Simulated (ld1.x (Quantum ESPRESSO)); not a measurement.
**Ra: a TM potential and its near relatives**

Aim: generate and test one potential in full, then change a few of its settings and see what happens to hardness, ghosts and transferability.

The numbers are computed with ld1.x (Quantum ESPRESSO) 7.5 (PBE, fully relativistic, spin-unpolarised reference atom).

3 further runs of the same task are left out: 3 set aside as unsound or not needed.

## 1. Starting point

The settings as typed:

```
element                 : radium (Ra, Z = 88)
type                    : norm-conserving Troullier–Martins (Kleinman–Bylander form)
frozen core             : [Xe] 4f14 5d10
valence charge          : 10
reference configuration : 6s2 6p6 6d0 7s0 7p0 (charge +2)
partial waves           : 6s (bound): rc 1.80 bohr; 6d (bound, empty): rc 3.20 bohr; 6p (bound): rc 4.54 bohr
local potential         : the p channel
core correction         : Bessel-smoothed model core, default radius (core density twice the valence density)
```

The nodes and maxima of the atom's own shells, from an earlier all-electron run, set the scale for the radii.

All-electron outer shells of the reference configuration (PBE, scalar-relativistic, ld1.x):

| shell | level (eV) | outermost node (bohr) | outermost maximum (bohr) |
| --- | --- | --- | --- |
| 5d | -81.59 | 0.46 | 0.88 |
| 6s | -47.24 | 0.86 | 1.53 |
| 6p | -28.66 | 0.98 | 1.82 |
| 7s | -12.59 | 1.97 | 3.62 |
| 6d | -11.67 | 1.22 | 2.68 |
| 7p | -8.62 | 2.44 | 4.53 |
| 5f | -8.24 | 0.49 | 1.43 |

## 2. Generation of the first potential

The input, Ra.in:

```
 &input
   title='Ra', zed=88., rel=2, dft='PBE', iswitch=3,
   config='[Rn] 6d0 7s0 7p0', rel_dist='average',
   nld=5, rlderiv=4.90, eminld=-5.0, emaxld=5.0, deld=0.02
 /
 &inputp
   pseudotype=2, tm=.true., lloc=1,
   nlcc=.true., new_core_ps=.true.,
   file_pseudopw='Ra.UPF', file_wfcaegen='ae.wfc', file_wfcncgen='nc.wfc', file_beta='beta', file_chi='chi'
 /
3
6S  1  0   2.00   0.00  1.80  1.80  0.0
6D  3  2   0.00   0.00  3.20  3.20  0.0
6P  2  1   6.00   0.00  4.54  4.54  0.0
 &test
   configts(1)='6s2 6p6 6d0 7s0 7p0'
 /
```

On the command line:

```
ld1.x < Ra.in > Ra.out
```

Output in Ra.out (without the banner and most projector matrices):

```text
     Program LD1 v.7.5
     --------------------------- All-electron run ----------------------------

     Ra
     dirac relativistic calculation

     atomic number is 88.00
     dft =PBE   lsd =0 sic =0 latt =0  beta=0.20 tr2=1.0E-14
     Exchange-correlation= PBE
                           (   1   4   3   4   0   0   0)
     mesh =1287 r(mesh) =  99.25211 a.u. xmin = -7.00 dx = 0.01250
     1 Ry =  13.60569312 eV, c = 137.03599908

     n l j   nl                  e(Ry)          e(Ha)          e(eV)
     Spin orbit split results
     1 0 0.5 1S 1( 2.00)     -7646.4794     -3823.2397   -104035.6522
     2 0 0.5 2S 1( 2.00)     -1404.4678      -702.2339    -19108.7581
     2 1 0.5 2P 1( 2.00)     -1352.0060      -676.0030    -18394.9784
     2 1 1.5 2P 1( 4.00)     -1125.8739      -562.9369    -15318.2945
     3 0 0.5 3S 1( 2.00)      -348.9805      -174.4903     -4748.1216
     3 1 0.5 3P 1( 2.00)      -325.2443      -162.6221     -4425.1735
     3 1 1.5 3P 1( 4.00)      -273.7668      -136.8834     -3724.7868
     4 0 0.5 4S 1( 2.00)       -86.2844       -43.1422     -1173.9591
     4 1 0.5 4P 1( 2.00)       -75.7554       -37.8777     -1030.7041
     4 1 1.5 4P 1( 4.00)       -62.6509       -31.3254      -852.4089
     3 2 1.5 3D 1( 4.00)      -235.7041      -117.8520     -3206.9173
     3 2 2.5 3D 1( 6.00)      -225.0355      -112.5178     -3061.7643
     5 0 0.5 5S 1( 2.00)       -18.6471        -9.3236      -253.7070
     5 1 0.5 5P 1( 2.00)       -14.7378        -7.3689      -200.5183
     5 1 1.5 5P 1( 4.00)       -11.8642        -5.9321      -161.4208
     4 2 1.5 4D 1( 4.00)       -45.7435       -22.8717      -622.3716
     4 2 2.5 4D 1( 6.00)       -43.3107       -21.6553      -589.2719
     6 0 0.5 6S 1( 2.00)        -3.4534        -1.7267       -46.9854
     5 2 1.5 5D 1( 4.00)        -6.2069        -3.1034       -84.4489
     5 2 2.5 5D 1( 6.00)        -5.7990        -2.8995       -78.8989
     4 3 2.5 4F 1( 6.00)       -21.1819       -10.5910      -288.1947
     4 3 3.5 4F 1( 8.00)       -20.5771       -10.2885      -279.9653
     6 1 0.5 6P 1( 2.00)        -2.4155        -1.2077       -32.8644
     6 1 1.5 6P 1( 4.00)        -1.9912        -0.9956       -27.0914
     6 2 1.5 6D 1( 0.00)        -0.8742        -0.4371       -11.8947
     6 2 2.5 6D 1( 0.00)        -0.8424        -0.4212       -11.4619
     7 0 0.5 7S 1( 0.00)        -0.9240        -0.4620       -12.5719
     7 1 0.5 7P 1( 0.00)        -0.6874        -0.3437        -9.3521
     7 1 1.5 7P 1( 0.00)        -0.6147        -0.3073        -8.3628
     Averaged results
     1 0     1S 1( 2.00)     -7646.4794     -3823.2397   -104035.6522
     2 0     2S 1( 2.00)     -1404.4678      -702.2339    -19108.7581
     2 1     2P 1( 6.00)     -1201.2512      -600.6256    -16343.8558
     3 0     3S 1( 2.00)      -348.9805      -174.4903     -4748.1216
     3 1     3P 1( 6.00)      -290.9259      -145.4630     -3958.2491
     4 0     4S 1( 2.00)       -86.2844       -43.1422     -1173.9591
     4 1     4P 1( 6.00)       -67.0190       -33.5095      -911.8406
     3 2     3D 1(10.00)      -229.3029      -114.6515     -3119.8255
     5 0     5S 1( 2.00)       -18.6471        -9.3236      -253.7070
     5 1     5P 1( 6.00)       -12.8221        -6.4110      -174.4533
     4 2     4D 1(10.00)       -44.2838       -22.1419      -602.5117
     6 0     6S 1( 2.00)        -3.4534        -1.7267       -46.9854
     5 2     5D 1(10.00)        -5.9621        -2.9811       -81.1189
     4 3     4F 1(14.00)       -20.8363       -10.4181      -283.4922
     6 1     6P 1( 6.00)        -2.1326        -1.0663       -29.0157
     6 2     6D 1( 0.00)        -0.8552        -0.4276       -11.6350
     7 0     7S 1( 0.00)        -0.9240        -0.4620       -12.5719
     7 1     7P 1( 0.00)        -0.6389        -0.3194        -8.6925

     final scf error:  9.4E-15 reached in  26 iterations

     Etot =  -50099.420248 Ry,  -25049.710124 Ha, -681637.337539 eV

     Ekin =   60100.876137 Ry,   30050.438068 Ha,  817714.077140 eV
     Encl = -128140.918554 Ry,  -64070.459277 Ha,-1743446.014346 eV
     Eh   =   18823.479846 Ry,    9411.739923 Ha,  256106.490293 eV
     Exc  =    -882.857677 Ry,    -441.428839 Ha,  -12011.890626 eV

     normalization and overlap integrals

     s(1S/1S) =  1.000000  <r> =   0.0145  <r2> =    0.0003  r(max) =   0.0087
     s(2S/2S) =  1.000000  <r> =   0.0604  <r2> =    0.0044  r(max) =   0.0516
     s(2P/2P) =  1.000000  <r> =   0.0492  <r2> =    0.0031  r(max) =   0.0382
     s(2P/2P) =  1.000000  <r> =   0.0589  <r2> =    0.0042  r(max) =   0.0461
     s(3S/3S) =  1.000000  <r> =   0.1571  <r2> =    0.0284  r(max) =   0.1455
     s(3P/3P) =  1.000000  <r> =   0.1480  <r2> =    0.0256  r(max) =   0.1350
     s(3P/3P) =  1.000000  <r> =   0.1655  <r2> =    0.0318  r(max) =   0.1530
     s(4S/4S) =  1.000000  <r> =   0.3436  <r2> =    0.1334  r(max) =   0.3280
     s(4P/4P) =  1.000000  <r> =   0.3429  <r2> =    0.1340  r(max) =   0.3239
     s(4P/4P) =  1.000000  <r> =   0.3786  <r2> =    0.1628  r(max) =   0.3580
     s(3D/3D) =  1.000000  <r> =   0.1431  <r2> =    0.0240  r(max) =   0.1177
     s(3D/3D) =  1.000000  <r> =   0.1484  <r2> =    0.0257  r(max) =   0.1222
     s(5S/5S) =  1.000000  <r> =   0.7322  <r2> =    0.5996  r(max) =   0.6857
     s(5P/5P) =  1.000000  <r> =   0.7681  <r2> =    0.6630  r(max) =   0.7119
     s(5P/5P) =  1.000000  <r> =   0.8493  <r2> =    0.8103  r(max) =   0.7868
     s(4D/4D) =  1.000000  <r> =   0.3779  <r2> =    0.1647  r(max) =   0.3448
     s(4D/4D) =  1.000000  <r> =   0.3888  <r2> =    0.1742  r(max) =   0.3535
     s(6S/6S) =  1.000000  <r> =   1.6724  <r2> =    3.1258  r(max) =   1.5260
     s(5D/5D) =  1.000000  <r> =   0.9789  <r2> =    1.0919  r(max) =   0.8695
     s(5D/5D) =  1.000000  <r> =   1.0099  <r2> =    1.1624  r(max) =   0.8915
     s(4F/4F) =  1.000000  <r> =   0.3850  <r2> =    0.1749  r(max) =   0.3081
     s(4F/4F) =  1.000000  <r> =   0.3907  <r2> =    0.1799  r(max) =   0.3120
     s(6P/6P) =  1.000000  <r> =   1.8972  <r2> =    4.0443  r(max) =   1.6865
     s(6P/6P) =  1.000000  <r> =   2.1318  <r2> =    5.1051  r(max) =   1.8873
     s(6D/6D) =  1.000000  <r> =   3.1339  <r2> =   11.1882  r(max) =   2.6121
     s(6D/6D) =  1.000000  <r> =   3.2357  <r2> =   11.9138  r(max) =   2.7119
     s(7S/7S) =  1.000000  <r> =   3.9338  <r2> =   17.1910  r(max) =   3.6153
     s(7P/7P) =  1.000000  <r> =   4.6176  <r2> =   23.7415  r(max) =   4.2532
     s(7P/7P) =  1.000000  <r> =   5.0458  <r2> =   28.3646  r(max) =   4.6421

     ------------------------ End of All-electron run ------------------------

     --------------------- Generating NC pseudopotential ---------------------

      Generating local pot.: lloc=1, j= 0.50, matching radius rcloc =   4.5400

      Generating local pot.: lloc=1, j= 1.50, matching radius rcloc =   4.5400

      Computing core charge for nlcc:

       r > 1.35 : true rho core
      Core charge pseudized with two Bessel functions
      Integrated core pseudo-charge :  23.38

     Fully relativistic calculation: |psi|^2

     Wfc 6S LC norm =  0.99978195 SC norm =  0.00021804 missing  0.00000000

     Wfc 6D LC norm =  0.99994035 SC norm =  0.00005961 missing  0.00000005

     Wfc 6D LC norm =  0.99994394 SC norm =  0.00005533 missing  0.00000073

      Wfc   6S  rcut= 1.818  Using Troullier-Martins method

      Wfc   6D  rcut= 3.231  Using Troullier-Martins method

      Wfc   6D  rcut= 3.231  Using Troullier-Martins method

     ------------------- End of pseudopotential generation -------------------

     [... the all-electron block is printed once more ...]


     Computing logarithmic derivative in   4.91078

       Warning: n=1, l=0 expected 0 nodes, found 1
       Setting wfc to zero for this iteration
       (This warning will only be printed once per wavefunction)

       Warning: n=2, l=0 expected 1 nodes, found 2
       Setting wfc to zero for this iteration
       (This warning will only be printed once per wavefunction)

       Warning: n=3, l=1 expected 1 nodes, found 0
       Setting wfc to zero for this iteration
       (This warning will only be printed once per wavefunction)

     Computing logarithmic derivative in   4.91078
     Computing the partial wave expansion
     R is outside the sphere for l=    0 j= 0.50
       no projector for channel:   1
       no projector for channel:   1
     R is outside the sphere for l=    2 j= 1.50
     R is outside the sphere for l=    2 j= 2.50

     ---------------------- Testing the pseudopotential ----------------------

     Ra
     dirac relativistic calculation

     atomic number is 88.00   valence charge is 10.00
     dft =PBE   lsd =0 sic =0 latt =0  beta=0.20 tr2=1.0E-14
     mesh =1287 r(mesh) =  99.25211 xmin = -7.00 dx = 0.01250

     n l  j  nl             e AE (Ry)       e PS (Ry)    De AE-PS (Ry)
     1 0 0.5 6S   1( 2.00)       -3.45336       -3.45338        0.00002
     2 1 0.5 6P   1( 2.00)       -2.41549       -2.12249       -0.29299  !
     2 1 1.5 6P   1( 4.00)       -1.99118       -2.12249        0.13132  !
     3 2 1.5 6D   1( 0.00)       -0.87425       -0.87424       -0.00000
     3 2 2.5 6D   1( 0.00)       -0.84244       -0.84244        0.00000
     2 0 0.5 7S   1( 0.00)       -0.92402       -0.92402        0.00000
     3 1 0.5 7P   1( 0.00)       -0.68737       -0.68737        0.00000
     3 1 1.5 7P   1( 0.00)       -0.61465       -0.61465        0.00000

     eps = 3.0E-15  iter = 25

     Etot =  -50099.420248 Ry,  -25049.710124 Ha, -681637.337539 eV
     Etotps =  -103.001812 Ry,     -51.500906 Ha,   -1401.411039 eV

     Ekin =      10.503890 Ry,       5.251945 Ha,     142.912703 eV
     Encl =     -78.432664 Ry,     -39.216332 Ha,   -1067.130752 eV
     Ehrt =      29.735705 Ry,      14.867853 Ha,     404.574882 eV
     Ecxc =     -63.568582 Ry,     -31.784291 Ha,    -864.894623 eV
     (Ecc =     -54.851621 Ry,     -27.425811 Ha,    -746.294326 eV)
     Epseu=      -1.240161 Ry,      -0.620080 Ha,     -16.873249 eV

     ---------------------- End of pseudopotential test ----------------------
```

Wall time 6.3 s (1 thread, shared host). (Generation and the later configuration tests together.)

## 3. Testing the new file in other configurations

The input, Ra.test.in:

```
 &input
   title='Ra', zed=88., rel=2, dft='PBE', iswitch=2,
   config='[Rn] 6d0 7s0 7p0', rel_dist='average'
 /
 &test
   file_pseudo='Ra.UPF', nconf=8,
   configts(1)='6s2 6p6 6d0 7s0 7p0',
   configts(2)='6s2 6p6 6d0 7s2 7p0',
   configts(3)='6s2 6p6 6d0 7s1 7p0',
   configts(4)='6s2 6p6 6d0 7s1.5 7p0',
   configts(5)='6s2 6p6 6d0 7s0 7p2',
   configts(6)='6s2 6p6 6d0 7s1 7p1',
   configts(7)='6s1 6p6 6d0 7s2 7p0',
   configts(8)='6s2 6p6 6d1 7s1 7p0'
 /
```

On the command line:

```
ld1.x < Ra.test.in > Ra.test.out
```

Ra.test.out, the pseudopotential blocks, each with the warnings that came before it:

```text
     Warning: n=1, l=0 expected 0 nodes, found 1
     Warning: n=2, l=0 expected 1 nodes, found 2
     Warning: n=3, l=1 expected 1 nodes, found 0
     ---------------------- Testing the pseudopotential ----------------------

     Ra
     dirac relativistic calculation

     atomic number is 88.00   valence charge is 10.00
     dft =PBE   lsd =0 sic =0 latt =0  beta=0.20 tr2=1.0E-14
     mesh =1287 r(mesh) =  99.25211 xmin = -7.00 dx = 0.01250

     n l  j  nl             e AE (Ry)       e PS (Ry)    De AE-PS (Ry)
     1 0 0.5 6S   1( 2.00)       -3.45336       -3.45338        0.00002
     2 1 0.5 6P   1( 2.00)       -2.41549       -2.12249       -0.29299  !
     2 1 1.5 6P   1( 4.00)       -1.99118       -2.12249        0.13132  !
     3 2 1.5 6D   1( 0.00)       -0.87425       -0.87424       -0.00000
     3 2 2.5 6D   1( 0.00)       -0.84244       -0.84244        0.00000
     2 0 0.5 7S   1( 0.00)       -0.92402       -0.92402        0.00000
     3 1 0.5 7P   1( 0.00)       -0.68737       -0.68737        0.00000
     3 1 1.5 7P   1( 0.00)       -0.61465       -0.61465        0.00000

     eps = 2.9E-15  iter = 25

     Etot =  -50099.420248 Ry,  -25049.710124 Ha, -681637.337540 eV
     Etotps =  -103.001812 Ry,     -51.500906 Ha,   -1401.411039 eV

     Ekin =      10.503890 Ry,       5.251945 Ha,     142.912703 eV
     Encl =     -78.432664 Ry,     -39.216332 Ha,   -1067.130752 eV
     Ehrt =      29.735705 Ry,      14.867853 Ha,     404.574882 eV
     Ecxc =     -63.568582 Ry,     -31.784291 Ha,    -864.894623 eV
     (Ecc =     -54.851621 Ry,     -27.425811 Ha,    -746.294326 eV)
     Epseu=      -1.240161 Ry,      -0.620080 Ha,     -16.873249 eV

     ---------------------- End of pseudopotential test ----------------------

     Warning: convergence not achieved
     Warning: n=2, l=1 expected 0 nodes, found 1
     Warning: n=3, l=2 expected 0 nodes, found 1
     ---------------------- Testing the pseudopotential ----------------------

     Ra
     [...]
     n l  j  nl             e AE (Ry)       e PS (Ry)    De AE-PS (Ry)
     1 0 0.5 6S   1( 2.00)       -2.55308       -3.44874        0.89565  !
     2 1 0.5 6P   1( 2.00)       -1.52240       -2.11818        0.59578  !
     2 1 1.5 6P   1( 4.00)       -1.10910       -2.11818        1.00907  !
     3 2 1.5 6D   1( 0.00)       -0.10658       -0.10658        0.00000
     3 2 2.5 6D   1( 0.00)       -0.08947       -0.08947        0.00000
     2 0 0.5 7S   1( 2.00)       -0.24114       -0.24114        0.00000
     3 1 0.5 7P   1( 0.00)       -0.09499       -0.09499        0.00000
     3 1 1.5 7P   1( 0.00)       -0.06752       -0.06752        0.00000

     eps = 3.9E-05  iter =201

     Etot =  -50100.564809 Ry,  -25050.282404 Ha, -681652.910075 eV
     Etotps =  -103.442199 Ry,     -51.721100 Ha,   -1407.402822 eV
     dEtot_ae =      -1.144560 Ry
     dEtot_ps =      -0.440388 Ry,   Delta E=      -0.704172 Ry

     [...]
     ---------------------- End of pseudopotential test ----------------------

     BEWARE! Errors in PS-KS equations
     ---------------------- Testing the pseudopotential ----------------------

     Ra
     [...]
     n l  j  nl             e AE (Ry)       e PS (Ry)    De AE-PS (Ry)
     1 0 0.5 6S   1( 2.00)       -2.96968       -3.08774        0.11805  !
     2 1 0.5 6P   1( 2.00)       -1.93681       -1.81460       -0.12221  !
     2 1 1.5 6P   1( 4.00)       -1.51981       -1.81460        0.29479  !
     3 2 1.5 6D   1( 0.00)       -0.46334       -0.46334        0.00000
     3 2 2.5 6D   1( 0.00)       -0.43881       -0.43881        0.00000
     2 0 0.5 7S   1( 1.00)       -0.56570       -0.56570        0.00000
     3 1 0.5 7P   1( 0.00)       -0.37736       -0.49057        0.11321  !
     3 1 1.5 7P   1( 0.00)       -0.33026       -0.42933        0.09908  !

     eps = 8.3E-20  iter = 12

     Etot =  -50100.164840 Ry,  -25050.082420 Ha, -681647.468221 eV
     Etotps =   -72.480381 Ry,     -36.240191 Ha,    -986.145828 eV
     dEtot_ae =      -0.744591 Ry
     dEtot_ps =      30.521430 Ry,   Delta E=     -31.266021 Ry

     [...]
     ---------------------- End of pseudopotential test ----------------------

     BEWARE! Errors in PS-KS equations
     ---------------------- Testing the pseudopotential ----------------------

     Ra
     [...]
     n l  j  nl             e AE (Ry)       e PS (Ry)    De AE-PS (Ry)
     1 0 0.5 6S   1( 2.00)       -2.75187       -2.87409        0.12222  !
     2 1 0.5 6P   1( 2.00)       -1.72037       -1.60867       -0.11170  !
     2 1 1.5 6P   1( 4.00)       -1.30563       -1.60867        0.30304  !
     3 2 1.5 6D   1( 0.00)       -0.27703       -0.27703        0.00000
     3 2 2.5 6D   1( 0.00)       -0.25609       -0.25609        0.00000
     2 0 0.5 7S   1( 1.50)       -0.39829       -0.39829        0.00000
     3 1 0.5 7P   1( 0.00)       -0.23060       -0.23060        0.00000
     3 1 1.5 7P   1( 0.00)       -0.19313       -0.19313        0.00000

     eps = 4.6E-16  iter = 12

     Etot =  -50100.405429 Ry,  -25050.202714 Ha, -681650.741599 eV
     Etotps =   -70.849237 Ry,     -35.424618 Ha,    -963.952974 eV
     dEtot_ae =      -0.985180 Ry
     dEtot_ps =      32.152575 Ry,   Delta E=     -33.137755 Ry

     [...]
     ---------------------- End of pseudopotential test ----------------------

     BEWARE! Errors in PS-KS equations
     ---------------------- Testing the pseudopotential ----------------------

     Ra
     [...]
     n l  j  nl             e AE (Ry)       e PS (Ry)    De AE-PS (Ry)
     1 0 0.5 6S   1( 2.00)       -2.74264       -2.86985        0.12721  !
     2 1 0.5 6P   1( 2.00)       -1.70837       -1.60189       -0.10648  !
     2 1 1.5 6P   1( 4.00)       -1.28889       -1.60189        0.31300  !
     3 2 1.5 6D   1( 0.00)       -0.22876       -0.22876        0.00000
     3 2 2.5 6D   1( 0.00)       -0.20588       -0.20588        0.00000
     2 0 0.5 7S   1( 0.00)       -0.33719       -0.33719        0.00000
     3 1 0.5 7P   1( 0.67)       -0.17656       -0.17656        0.00000
     3 1 1.5 7P   1( 1.33)       -0.14371       -0.14371        0.00000

     eps = 3.0E-17  iter = 12

     Etot =  -50100.217633 Ry,  -25050.108817 Ha, -681648.186514 eV
     Etotps =   -70.511994 Ry,     -35.255997 Ha,    -959.364556 eV
     dEtot_ae =      -0.797385 Ry
     dEtot_ps =      32.489817 Ry,   Delta E=     -33.287202 Ry

     [...]
     ---------------------- End of pseudopotential test ----------------------

     BEWARE! Errors in PS-KS equations
     ---------------------- Testing the pseudopotential ----------------------

     Ra
     [...]
     n l  j  nl             e AE (Ry)       e PS (Ry)    De AE-PS (Ry)
     1 0 0.5 6S   1( 2.00)       -2.65234       -3.09866        0.44632  !
     2 1 0.5 6P   1( 2.00)       -1.62007       -1.93120        0.31113  !
     2 1 1.5 6P   1( 4.00)       -1.20388       -1.93120        0.72732  !
     3 2 1.5 6D   1( 0.00)       -0.17177       -0.17177        0.00000
     3 2 2.5 6D   1( 0.00)       -0.15171       -0.15171        0.00000
     2 0 0.5 7S   1( 1.00)       -0.29392       -0.29392        0.00000
     3 1 0.5 7P   1( 0.33)       -0.14031       -0.02706       -0.11325  !
     3 1 1.5 7P   1( 0.67)       -0.11010       -0.02706       -0.08303  !

     eps = 8.4E-15  iter = 62

     Etot =  -50100.395619 Ry,  -25050.197810 Ha, -681650.608139 eV
     Etotps =   -72.957111 Ry,     -36.478556 Ha,    -992.632070 eV
     dEtot_ae =      -0.975371 Ry
     dEtot_ps =      30.044700 Ry,   Delta E=     -31.020071 Ry

     [...]
     ---------------------- End of pseudopotential test ----------------------

     BEWARE! Errors in PS-KS equations
     ---------------------- Testing the pseudopotential ----------------------

     Ra
     [...]
     n l  j  nl             e AE (Ry)       e PS (Ry)    De AE-PS (Ry)
     1 0 0.5 6S   1( 1.00)       -3.30278       -4.32705        1.02427  !
     2 1 0.5 6P   1( 2.00)       -2.23459       -2.93786        0.70327  !
     2 1 1.5 6P   1( 4.00)       -1.78219       -2.93786        1.15567  !
     3 2 1.5 6D   1( 0.00)       -0.61548       -0.61548        0.00000
     3 2 2.5 6D   1( 0.00)       -0.58205       -0.58205        0.00000
     2 0 0.5 7S   1( 2.00)       -0.66774       -0.66774        0.00000
     3 1 0.5 7P   1( 0.00)       -0.44804       -0.44804        0.00000
     3 1 1.5 7P   1( 0.00)       -0.38712       -0.38712        0.00000

     eps = 7.6E-15  iter = 85

     Etot =  -50097.644486 Ry,  -25048.822243 Ha, -681613.177060 eV
     Etotps =  -100.450857 Ry,     -50.225428 Ha,   -1366.703528 eV
     dEtot_ae =       1.775762 Ry
     dEtot_ps =       2.550955 Ry,   Delta E=      -0.775193 Ry

     [...]
     ---------------------- End of pseudopotential test ----------------------

     BEWARE! Errors in PS-KS equations
     ---------------------- Testing the pseudopotential ----------------------

     Ra
     [...]
     n l  j  nl             e AE (Ry)       e PS (Ry)    De AE-PS (Ry)
     1 0 0.5 6S   1( 2.00)       -2.51940       -4.34334        1.82394  !
     2 1 0.5 6P   1( 2.00)       -1.49134       -0.00000       -1.49134  !
     2 1 1.5 6P   1( 4.00)       -1.08123       -0.00000       -1.08123  !
     3 2 1.5 6D   1( 0.40)       -0.09263       -0.01611       -0.07651  !
     3 2 2.5 6D   1( 0.60)       -0.07698       -0.01338       -0.06359  !
     2 0 0.5 7S   1( 1.00)       -0.22961       -0.22961        0.00000
     3 1 0.5 7P   1( 0.00)       -0.09041       -0.09041        0.00000
     3 1 1.5 7P   1( 0.00)       -0.06618       -0.06618        0.00000

     eps = 6.5E-15  iter =103

     Etot =  -50100.419066 Ry,  -25050.209533 Ha, -681650.927143 eV
     Etotps =   -72.487662 Ry,     -36.243831 Ha,    -986.244878 eV
     dEtot_ae =      -0.998817 Ry
     dEtot_ps =      30.514150 Ry,   Delta E=     -31.512967 Ry

     [...]
     ---------------------- End of pseudopotential test ----------------------
```

7 tests gave no usable energy difference (6s2 6p6 6d0 7s2 7p0; 6s2 6p6 6d0 7s1 7p0; 6s2 6p6 6d0 7s1.5 7p0; 6s2 6p6 6d0 7s0 7p2; others).

[end of part 1 of 2]
